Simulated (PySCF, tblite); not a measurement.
# C10H18: changes of charge, electronic excitations

Wanted: changes of charge, electronic excitations for C10H18 (`C1CC[C@H]2CCCC[C@@H]2C1`).

Programs: tblite 0.8.0 and PySCF 2.14.0, with routines of our own; each step states its level. All values are computed. Atoms count from 0.

### 1 The system as given

28 atoms, charge 0, multiplicity 1; geometry from: start built from the parent or by distance geometry.

### 2 Geometry optimisation with GFN2-xTB

The job: settings as JSON, then the geometry in Å.

```
{"job": {"kind": "relax", "xc": "GFN2-xTB", "basis": "xTB"}, "charge": 0, "multiplicity": 1}
C     -2.502500    -0.747900     0.282100
C     -2.531300     0.785700     0.118700
C     -1.190000     1.387000     0.621600
C     -0.005000     0.779900    -0.113500
C      1.310700     1.373100     0.415000
C      2.507800     0.740100    -0.296100
C      2.521000    -0.771300    -0.152700
C      1.218900    -1.385600    -0.613400
C      0.011600    -0.772200     0.091700
C     -1.323200    -1.379700    -0.398400
H     -2.514700    -1.009000     1.345400
H     -3.451800    -1.159900    -0.133100
H     -3.366100     1.203100     0.728500
H     -2.678600     1.039500    -0.918900
H     -1.123000     1.274900     1.703900
H     -1.235000     2.477200     0.455400
H     -0.091200     0.992500    -1.163400
H      1.401300     1.228900     1.485300
H      1.316600     2.463400     0.225900
H      2.517100     1.007900    -1.343400
H      3.435800     1.165700     0.138100
H      3.352000    -1.195900    -0.712600
H      2.697400    -1.026200     0.931900
H      1.214700    -2.489800    -0.439500
H      1.117100    -1.249200    -1.700200
H      0.072200    -0.989400     1.174700
H     -1.402500    -1.232700    -1.491000
H     -1.320700    -2.455600    -0.213500
```

Command:

```console
$ OMP_NUM_THREADS=1 python redox_run.py task.json out
```

The driver reads the jobs from task.json and runs them one after another.

What it wrote:

```text
step      E/eV     max force
  0    -833.64770    1.495
  1    -833.76694    0.310
  2    -833.77638    0.216
  3    -833.78715    0.192
  4    -833.79110    0.180
  5    -833.79521    0.124
  6    -833.79775    0.103
  7    -833.80016    0.096
  8    -833.80181    0.086
  9    -833.80314    0.078
 10    -833.80436    0.084
 11    -833.80565    0.085
 12    -833.80685    0.090
 13    -833.80781    0.062
 14    -833.80848    0.048
 15    -833.80898    0.045
 16    -833.80939    0.051
 17    -833.80978    0.041
 18    -833.81024    0.039
 19    -833.81082    0.047
 20    -833.81145    0.050
 21    -833.81198    0.042
 22    -833.81235    0.035
 23    -833.81263    0.029
 24    -833.81285    0.027
 25    -833.81298    0.019
 26    -833.81305    0.016
 27    -833.81309    0.011
 28    -833.81312    0.010
```

Along the way:

| step | energy from step 0 (eV) | largest force (eV/Å) |
| --- | --- | --- |
| 0 | 0.0000 | 1.4947 |
| 1 | -0.1192 | 0.3100 |
| 2 | -0.1287 | 0.2163 |
| 3 | -0.1395 | 0.1923 |
| 4 | -0.1434 | 0.1798 |
| 5 | -0.1475 | 0.1242 |
| 6 | -0.1500 | 0.1025 |
| 7 | -0.1525 | 0.0960 |
| 8 | -0.1541 | 0.0864 |
| 9 | -0.1554 | 0.0778 |
| 10 | -0.1567 | 0.0836 |
| 11 | -0.1580 | 0.0854 |
| 12 | -0.1592 | 0.0896 |
| 13 | -0.1601 | 0.0625 |
| 14 | -0.1608 | 0.0484 |
| 15 | -0.1613 | 0.0448 |
| 16 | -0.1617 | 0.0507 |
| 17 | -0.1621 | 0.0413 |
| 18 | -0.1625 | 0.0387 |
| 19 | -0.1631 | 0.0469 |
| 20 | -0.1638 | 0.0503 |
| 21 | -0.1643 | 0.0415 |
| 22 | -0.1647 | 0.0354 |
| 23 | -0.1649 | 0.0289 |
| 24 | -0.1652 | 0.0275 |
| 25 | -0.1653 | 0.0190 |
| 26 | -0.1653 | 0.0158 |
| 27 | -0.1654 | 0.0110 |
| 28 | -0.1654 | 0.0100 |

Close pairs (by a distance rule), those that changed most:

| bond | before (Å) | after (Å) | change (Å) |
| --- | --- | --- | --- |
| C6–H22 | 1.128 | 1.093 | -0.035 |
| C3–C8 | 1.566 | 1.532 | -0.034 |
| C1–C2 | 1.554 | 1.525 | -0.028 |
| C7–H23 | 1.118 | 1.093 | -0.025 |
| C0–C9 | 1.501 | 1.526 | +0.025 |
| C1–H12 | 1.115 | 1.092 | -0.023 |
| C0–H11 | 1.115 | 1.092 | -0.023 |
| C3–H16 | 1.075 | 1.097 | +0.022 |

The end geometry stands in the next job.

### 3 Harmonic vibrations with GFN2-xTB

The job: settings as JSON, then the geometry in Å.

```
{"job": {"kind": "ir", "xc": "GFN2-xTB", "basis": "xTB"}, "charge": 0, "multiplicity": 1}
C     -2.507933    -0.738338     0.307544
C     -2.513982     0.774566     0.116074
C     -1.207180     1.377837     0.621414
C     -0.004566     0.761604    -0.094847
C      1.308379     1.361663     0.410228
C      2.504372     0.742338    -0.306192
C      2.511224    -0.770700    -0.114938
C      1.204102    -1.374632    -0.618719
C      0.001908    -0.758369     0.097853
C     -1.311119    -1.357875    -0.407370
H     -2.452411    -0.967672     1.374459
H     -3.434627    -1.168217    -0.079350
H     -3.358063     1.215759     0.650530
H     -2.633852     1.004561    -0.945249
H     -1.117202     1.196061     1.695452
H     -1.213203     2.459502     0.466710
H     -0.093004     0.972689    -1.167401
H      1.397108     1.180147     1.484466
H      1.302030     2.443319     0.255416
H      2.447078     0.972529    -1.372835
H      3.431522     1.172228     0.079503
H      3.355137    -1.210897    -0.650698
H      2.632421    -0.999831     0.946459
H      1.209742    -2.456176    -0.463569
H      1.113430    -1.192724    -1.692582
H      0.090945    -0.969641     1.170148
H     -1.398694    -1.175516    -1.481568
H     -1.305362    -2.439501    -0.252513
```

What it wrote:

```text
mode    cm-1     km/mol
  1     121.4      0.04
  2     136.1      0.08
  3     218.8      0.00
  4     295.0      0.00
  5     298.8      0.09
  6     339.9      0.10
  7     355.5      0.69
  8     394.2      0.00
  9     401.8      0.00
 10     442.6      0.16
 11     501.2      0.00
 12     531.9      2.07
 13     570.7      0.00
 14     802.8      0.00
 15     841.7      1.59
 16     865.6      5.28
 17     888.0      0.00
 18     899.0      0.00
 19     908.1      4.16
 20     941.1      0.00
 21     943.9      0.00
 22     952.5      8.43
 23    1014.1      2.40
 24    1015.0      3.04
 25    1015.7      0.01
 26    1076.6      0.00
 27    1084.2      0.14
 28    1089.8      0.20
 29    1100.9      0.00
 30    1140.2      0.25
 31    1144.4      0.00
 32    1147.8      0.69
 33    1152.0      0.00
 34    1164.4      0.64
 35    1176.7      0.00
 36    1227.7      1.59
 37    1229.6      0.00
 38    1239.7      0.00
 39    1246.6      1.82
 40    1270.4      0.00
 41    1288.2      0.00
 42    1291.8      1.16
 43    1304.9      2.85
 44    1338.1      2.61
 45    1342.9      0.00
 46    1344.4      0.00
 47    1348.9      0.61
 48    1357.5      0.00
 49    1359.8      0.72
 50    1360.6      1.45
 51    1368.5      0.00
 52    1369.3      0.00
 53    1485.2      0.13
 54    1490.1      0.01
 55    1490.2      0.23
 56    1490.3      0.18
 57    1491.8      0.00
 58    1497.8      0.65
 59    1503.9      0.01
 60    1505.7      0.00
 61    2914.2      2.97
 62    2917.8     46.88
 63    2954.5      0.11
 64    2955.3      5.98
 65    2957.8      6.41
 66    2958.3     67.78
 67    2960.1     33.89
 68    2961.9      0.21
 69    2965.0      0.11
 70    2967.2     55.29
 71    2969.6      0.85
 72    2973.8      0.13
 73    2975.0      0.33
 74    2979.0      3.57
 75    2979.6    239.48
 76    2981.7    211.11
 77    2982.5    373.16
 78    2983.6      7.28
ZPE 685.180  H(298)-E 710.917  G(298)-E 599.952 kJ/mol  S 372.18 J/(mol K)
```

Which atoms move in the most intense modes:

| cm⁻¹ | km/mol | atoms |
| --- | --- | --- |
| 952 | 8.4 |  |
| 2918 | 46.9 | H25 65 %, H16 24 % |
| 2958 | 67.8 | H24 18 %, H22 11 %, H23 10 % |
| 2960 | 33.9 | H13 12 %, H22 10 % |
| 2967 | 55.3 | H11 16 %, H12 15 %, H21 15 %, H20 14 % |
| 2980 | 239.5 | H27 13 %, H11 12 % |
| 2982 | 211.1 | H21 20 %, H12 16 %, H20 13 %, H19 12 % |
| 2982 | 373.2 | H22 23 %, H13 18 %, H10 10 % |

### 4 Geometry optimisation at PBE0-D3(BJ)/def2-SVP

Settings changed since step 3:

```diff
@@ -1,2 +1,2 @@
-{"job": {"kind": "ir", "xc": "GFN2-xTB", "basis": "xTB"}, "charge": 0, "multiplicity": 1}
+{"job": {"xc": "PBE0", "basis": "def2-SVP", "d3": "d3bj", "grid": 1, "kind": "geom"}, "charge": 0, "multiplicity": 1}
 C     -2.507933    -0.738338     0.307544
```

What it wrote:

```text
step   0  E = -391.20992616  max force = 0.021607
step   1  E = -391.21272839  max force = 0.003132
step   2  E = -391.21278090  max force = 0.000177
step   3  E = -391.21278133  max force = 0.000051
optimisation converged
```

Wall time 4.6 min (1 thread of AMD EPYC, shared host); peak memory 1.2 GiB.

Relaxation path:

| step | energy from step 0 (eV) | largest force component (eV/Å) |
| --- | --- | --- |
| 0 | 0.0000 | 1.1111 |
| 1 | -0.0763 | 0.1611 |
| 2 | -0.0777 | 0.0091 |
| 3 | -0.0777 | 0.0026 |

Close pairs (by a distance rule), those that changed most:

| bond | before (Å) | after (Å) | change (Å) |
| --- | --- | --- | --- |
| C7–H24 | 1.093 | 1.106 | +0.013 |
| C2–H14 | 1.093 | 1.106 | +0.013 |
| C4–H17 | 1.093 | 1.106 | +0.013 |
| C9–H26 | 1.093 | 1.106 | +0.013 |
| C8–H25 | 1.097 | 1.109 | +0.013 |
| C3–H16 | 1.097 | 1.109 | +0.013 |
| C1–H13 | 1.093 | 1.105 | +0.013 |
| C6–H22 | 1.093 | 1.105 | +0.012 |

The next job starts from the end point, and lists it.

| at the end point | value |
| --- | --- |
| point group (found at 0.08 Å tolerance) | C2h |
| rotational constants (GHz, main isotopes) | 2.438, 1.019, 0.772 |
| dipole moment (D) | 0.00 |

### 5 Single point (C10H18): wB97X-D3(BJ)/ma-def2-SVP

Geometry: PBE0-D3(BJ)/def2-SVP.

The job: settings as JSON, then the geometry in Å.

```
{"job": {"kind": "sp", "xc": "wB97X", "basis": "ma-def2-SVP", "d3": "d3bj", "grid": 2}, "charge": 0, "multiplicity": 1}
C     -2.526243    -0.725651     0.287273
C     -2.520698     0.790759     0.129484
C     -1.206714     1.392212     0.613207
C      0.001448     0.765701    -0.077604
C      1.320995     1.361654     0.405397
C      2.523283     0.729588    -0.285320
C      2.517793    -0.786820    -0.127513
C      1.203784    -1.388319    -0.611112
C     -0.004369    -0.761802     0.079713
C     -1.323908    -1.357747    -0.403332
H     -2.498891    -0.977590     1.362963
H     -3.463604    -1.151272    -0.106479
H     -3.370528     1.237832     0.670560
H     -2.663819     1.044297    -0.936564
H     -1.111303     1.235979     1.704037
H     -1.200989     2.484196     0.457078
H     -0.085188     0.976019    -1.163477
H      1.401388     1.205956     1.497510
H      1.315672     2.453721     0.249846
H      2.495786     0.981507    -1.361011
H      3.460678     1.155246     0.108308
H      3.367575    -1.233870    -0.668685
H      2.661048    -1.040347     0.938519
H      1.198090    -2.480295    -0.454927
H      1.108305    -1.232152    -1.701945
H      0.082254    -0.972122     1.165586
H     -1.404221    -1.202079    -1.495454
H     -1.318611    -2.449811    -0.247757
```

What it wrote:

```text
coarse grid: 22024 points
cycle   1  E = -391.8366340669  dE =  1.827e+00  |g| = 2.638e-01  |ddm| = 8.378e+00
cycle   2  E = -391.8609905808  dE = -2.436e-02  |g| = 9.221e-02  |ddm| = 1.053e+00
cycle   3  E = -391.8628613870  dE = -1.871e-03  |g| = 5.495e-02  |ddm| = 4.114e-01
cycle   4  E = -391.8636599569  dE = -7.986e-04  |g| = 5.051e-03  |ddm| = 1.804e-01
cycle   5  E = -391.8636664728  dE = -6.516e-06  |g| = 2.047e-03  |ddm| = 3.369e-02
final grid: 208776 points
cycle   6  E = -391.9111085797  dE = -4.046e-05  |g| = 3.416e-03  |ddm| = 1.017e-01
cycle   7  E = -391.9111100742  dE = -1.495e-06  |g| = 2.667e-03  |ddm| = 1.885e-02
cycle   8  E = -391.9111118410  dE = -1.767e-06  |g| = 2.444e-04  |ddm| = 6.755e-03
cycle   9  E = -391.9111118603  dE = -1.924e-08  |g| = 6.939e-05  |ddm| = 2.298e-03
cycle  10  E = -391.9111118616  dE = -1.325e-09  |g| = 1.728e-05  |ddm| = 3.610e-04
converged SCF energy = -391.9111118616
```

Wall time 75 s (1 thread of AMD EPYC, shared host); peak memory 1.4 GiB.

### 6 Single point (C10H18+ (doublet)): wB97X-D3(BJ)/ma-def2-SVP

Geometry: PBE0-D3(BJ)/def2-SVP, that of another charge or spin state.

Settings changed since step 5:

```diff
@@ -1,2 +1,2 @@
-{"job": {"kind": "sp", "xc": "wB97X", "basis": "ma-def2-SVP", "d3": "d3bj", "grid": 2}, "charge": 0, "multiplicity": 1}
+{"job": {"kind": "sp", "xc": "wB97X", "basis": "ma-def2-SVP", "d3": "d3bj", "grid": 2}, "charge": 1, "multiplicity": 2}
 C     -2.526243    -0.725651     0.287273
```

What it wrote:

```text
final grid: 208776 points
cycle   1  E = -391.5407805673  dE = -2.601e-10  |g| = 5.035e-06  |ddm| = 5.432e-05
converged SCF energy = -391.5407805673
```

Wall time 5.8 min (1 thread of AMD EPYC, shared host); peak memory 1.7 GiB.

### 7 Optimising the geometry with GFN2-xTB

This step treats C₁₀H₁₈+ (doublet).

The job: settings as JSON, then the geometry in Å.

```
{"job": {"kind": "relax", "xc": "GFN2-xTB", "basis": "xTB"}, "charge": 1, "multiplicity": 2}
C     -2.510000    -0.731800     0.282000
C     -2.531400     0.799400     0.106500
C     -1.189300     1.384600     0.616400
C     -0.001000     0.780300    -0.098200
C      1.317800     1.357800     0.416700
C      2.512300     0.727900    -0.294100
C      2.518200    -0.781000    -0.138500
C      1.215200    -1.379300    -0.606100
C      0.004600    -0.768600     0.078500
C     -1.333300    -1.360400    -0.398000
H     -2.505800    -0.981600     1.356100
H     -3.472100    -1.158000    -0.106600
H     -3.381700     1.240200     0.687200
H     -2.656400     1.042400    -0.945400
H     -1.118800     1.252900     1.704500
H     -1.207400     2.486100     0.478100
H     -0.084000     0.982200    -1.160500
H      1.397900     1.194500     1.494000
H      1.313600     2.459600     0.258200
H      2.505100     0.984400    -1.352200
H      3.453100     1.167800     0.113400
H      3.364600    -1.229000    -0.669400
H      2.672400    -1.025100     0.960400
H      1.184100    -2.494700    -0.460000
H      1.109900    -1.223400    -1.698800
H      0.062000    -0.975200     1.173900
H     -1.401900    -1.194500    -1.497700
H     -1.320600    -2.447900    -0.243700
```

What it wrote:

```text
step      E/eV     max force
  0    -820.51857    2.042
  1    -820.67383    0.505
  2    -820.70632    0.521
  3    -820.70549    0.922
  4    -820.75204    0.275
  5    -820.76085    0.196
  6    -820.78088    0.243
  7    -820.78621    0.191
  8    -820.79483    0.143
  9    -820.79852    0.149
 10    -820.80451    0.197
 11    -820.80869    0.157
 12    -820.81240    0.105
 13    -820.81544    0.111
 14    -820.81853    0.132
 15    -820.82112    0.107
 16    -820.82305    0.092
 17    -820.82435    0.072
 18    -820.82540    0.069
 19    -820.82630    0.057
 20    -820.82700    0.051
 21    -820.82754    0.060
 22    -820.82800    0.051
 23    -820.82837    0.039
 24    -820.82864    0.030
 25    -820.82882    0.028
 26    -820.82899    0.032
 27    -820.82917    0.030
 28    -820.82934    0.028
 29    -820.82947    0.025
 30    -820.82956    0.018
 31    -820.82962    0.014
 32    -820.82967    0.016
 33    -820.82972    0.019
 34    -820.82978    0.017
 35    -820.82985    0.017
 36    -820.82991    0.015
 37    -820.82995    0.013
 38    -820.82997    0.009
```

Relaxation path: (not every step is listed)

| step | energy from step 0 (eV) | largest force (eV/Å) |
| --- | --- | --- |
| 0 | 0.0000 | 2.0423 |
| 1 | -0.1553 | 0.5046 |
| 2 | -0.1878 | 0.5205 |
| 3 | -0.1869 | 0.9222 |
| 4 | -0.2335 | 0.2747 |
| 5 | -0.2423 | 0.1957 |
| 6 | -0.2623 | 0.2431 |
| 7 | -0.2676 | 0.1906 |
| 8 | -0.2763 | 0.1435 |
| 10 | -0.2859 | 0.1972 |
| 12 | -0.2938 | 0.1051 |
| 14 | -0.3000 | 0.1317 |
| 16 | -0.3045 | 0.0916 |
| 18 | -0.3068 | 0.0688 |
| 20 | -0.3084 | 0.0509 |
| 22 | -0.3094 | 0.0514 |
| 24 | -0.3101 | 0.0296 |
| 26 | -0.3104 | 0.0323 |
| 28 | -0.3108 | 0.0280 |
| 30 | -0.3110 | 0.0177 |
| 32 | -0.3111 | 0.0156 |
| 33 | -0.3111 | 0.0192 |
| 34 | -0.3112 | 0.0167 |
| 35 | -0.3113 | 0.0172 |
| 36 | -0.3113 | 0.0153 |
| 37 | -0.3114 | 0.0131 |
| 38 | -0.3114 | 0.0095 |

Close pairs (by a distance rule), those that changed most:

| bond | before (Å) | after (Å) | change (Å) |
| --- | --- | --- | --- |
| C3–C8 | 1.559 | 1.511 | -0.048 |
| C6–H22 | 1.136 | 1.091 | -0.045 |
| C7–H23 | 1.125 | 1.089 | -0.036 |
| C0–C9 | 1.497 | 1.531 | +0.033 |
| C0–C1 | 1.541 | 1.508 | -0.033 |
| C2–C3 | 1.513 | 1.541 | +0.028 |
| C0–H11 | 1.122 | 1.095 | -0.026 |
| C1–H12 | 1.120 | 1.096 | -0.024 |

The final coordinates are the input of the step that follows.

### 8 Infrared spectrum with GFN2-xTB

The job: settings as JSON, then the geometry in Å.

```
{"job": {"kind": "ir", "xc": "GFN2-xTB", "basis": "xTB"}, "charge": 1, "multiplicity": 2}
C     -2.462431    -0.714537     0.311070
C     -2.463084     0.778076     0.093886
C     -1.180981     1.408332     0.643830
C     -0.002514     0.752027    -0.100428
C      1.295095     1.378809     0.444194
C      2.456179     0.722686    -0.307429
C      2.457271    -0.769809    -0.090594
C      1.175152    -1.400681    -0.639294
C     -0.003321    -0.744422     0.105236
C     -1.300997    -1.371167    -0.439573
H     -2.410696    -0.949654     1.375259
H     -3.381156    -1.157767    -0.088174
H     -3.295132     1.242791     0.634322
H     -2.576690     1.011605    -0.965747
H     -1.093440     1.220959     1.714102
H     -1.182930     2.484764     0.478113
H     -0.085963     0.977902    -1.167577
H      1.378095     1.187926     1.514270
H      1.294129     2.455899     0.283086
H      2.403271     0.957722    -1.371407
H      3.375148     1.166314     0.090686
H      3.288916    -1.234166    -0.631633
H      2.572546    -1.003272     0.968804
H      1.177302    -2.477057    -0.473211
H      1.086592    -1.214185    -1.709598
H      0.080065    -0.970401     1.172457
H     -1.383130    -1.181025    -1.509894
H     -1.300083    -2.448167    -0.278028
```

What it wrote:

```text
mode    cm-1     km/mol
  1     125.2      0.04
  2     143.1      2.01
  3     203.2      0.01
  4     288.7      9.74
  5     308.0      0.00
  6     344.3      0.00
  7     346.8      2.44
  8     349.3      0.51
  9     390.3      0.00
 10     433.7     18.06
 11     499.9      0.00
 12     507.0     25.65
 13     561.1      0.01
 14     721.0      0.00
 15     811.3      0.00
 16     825.3     68.85
 17     839.6     29.31
 18     870.5      0.00
 19     876.4      0.01
 20     894.2     50.04
 21     931.6      0.01
 22     935.9      0.00
 23     941.4      1.49
 24     960.4     21.30
 25     977.4      8.01
 26     979.7      0.00
 27    1027.6     47.23
 28    1040.1     32.68
 29    1043.2      0.01
 30    1061.3      0.01
 31    1078.9     55.18
 32    1098.9    131.10
 33    1105.1     88.68
 34    1110.3      1.21
 35    1111.2    213.24
 36    1118.9      0.02
 37    1149.4      0.00
 38    1194.7      3.51
 39    1196.4      0.01
 40    1203.0      0.00
 41    1228.4      0.00
 42    1228.9      0.00
 43    1236.8     43.28
 44    1256.1     11.19
 45    1261.3     39.98
 46    1268.5      3.29
 47    1277.1      0.01
 48    1288.9     20.28
 49    1295.2      0.01
 50    1323.2      0.00
 51    1330.3     34.49
 52    1355.3      0.00
 53    1397.5      0.04
 54    1397.6     27.72
 55    1434.3     36.43
 56    1435.6      0.03
 57    1460.9      0.00
 58    1465.2      2.09
 59    1469.9     14.09
 60    1473.7      0.01
 61    2924.1      7.23
 62    2925.6     26.02
 63    2929.0    217.38
 64    2932.4      3.88
 65    2948.2      0.14
 66    2953.7     25.34
 67    2991.6      4.87
 68    2993.0      1.15
 69    2996.4      0.20
 70    2997.6      1.12
 71    3003.5      0.50
 72    3006.6      0.04
 73    3008.1      0.48
 74    3013.1    124.78
 75    3015.5      0.18
 76    3016.3      0.01
 77    3018.5      0.04
 78    3020.8     25.49
ZPE 671.001  H(298)-E 697.616  G(298)-E 583.745 kJ/mol  S 381.92 J/(mol K)
```

Which atoms move in the most intense modes:

| cm⁻¹ | km/mol | atoms |
| --- | --- | --- |
| 825 | 68.8 | H20 10 % |
| 894 | 50.0 | C1 10 %, C0 10 % |
| 1079 | 55.2 |  |
| 1099 | 131.1 | C0 12 %, C5 11 %, C1 11 %, C6 11 % |
| 1105 | 88.7 | H11 19 %, H20 19 %, H21 17 %, H12 17 % |
| 1111 | 213.2 | H12 11 % |
| 2929 | 217.4 | H11 42 %, H20 24 %, H12 15 %, H21 11 % |
| 3013 | 124.8 | H24 17 %, H17 14 %, H14 14 %, H26 11 % |

### 9 Optimising the geometry at PBE0-D3(BJ)/def2-SVP

This step treats C₁₀H₁₈+ (doublet).

Settings changed since step 8:

```diff
@@ -1,2 +1,2 @@
-{"job": {"kind": "ir", "xc": "GFN2-xTB", "basis": "xTB"}, "charge": 1, "multiplicity": 2}
+{"job": {"xc": "PBE0", "basis": "def2-SVP", "d3": "d3bj", "grid": 1, "kind": "geom"}, "charge": 1, "multiplicity": 2}
 C     -2.462431    -0.714537     0.311070
```

What it wrote:

```text
step   0  E = -390.87567150  max force = 0.017262
step   1  E = -390.87868448  max force = 0.002798
step   2  E = -390.87875231  max force = 0.000262
step   3  E = -390.87875049  max force = 0.000080
optimisation converged
```

Wall time 6.9 min (1 thread of AMD EPYC, shared host); peak memory 1.5 GiB.

The steps of the relaxation:

| step | energy from step 0 (eV) | largest force component (eV/Å) |
| --- | --- | --- |
| 0 | 0.0000 | 0.8876 |
| 1 | -0.0820 | 0.1439 |
| 2 | -0.0838 | 0.0135 |
| 3 | -0.0838 | 0.0041 |

Close pairs (by a distance rule), those that changed most:

| bond | before (Å) | after (Å) | change (Å) |
| --- | --- | --- | --- |
| C3–C8 | 1.511 | 1.493 | -0.018 |
| C2–C3 | 1.541 | 1.555 | +0.014 |
| C7–C8 | 1.541 | 1.555 | +0.014 |
| C3–C4 | 1.541 | 1.555 | +0.014 |
| C6–H21 | 1.095 | 1.109 | +0.014 |
| C5–H20 | 1.095 | 1.109 | +0.014 |
| C0–H11 | 1.095 | 1.109 | +0.014 |
| C8–C9 | 1.541 | 1.554 | +0.014 |

The final coordinates are the input of the step that follows.

| at the end point | value |
| --- | --- |
| point group (found at 0.08 Å tolerance) | C2h |
| rotational constants (GHz, main isotopes) | 2.372, 1.057, 0.790 |
| ⟨S²⟩ | 0.752 |

(Continued in part 2 of 2.)
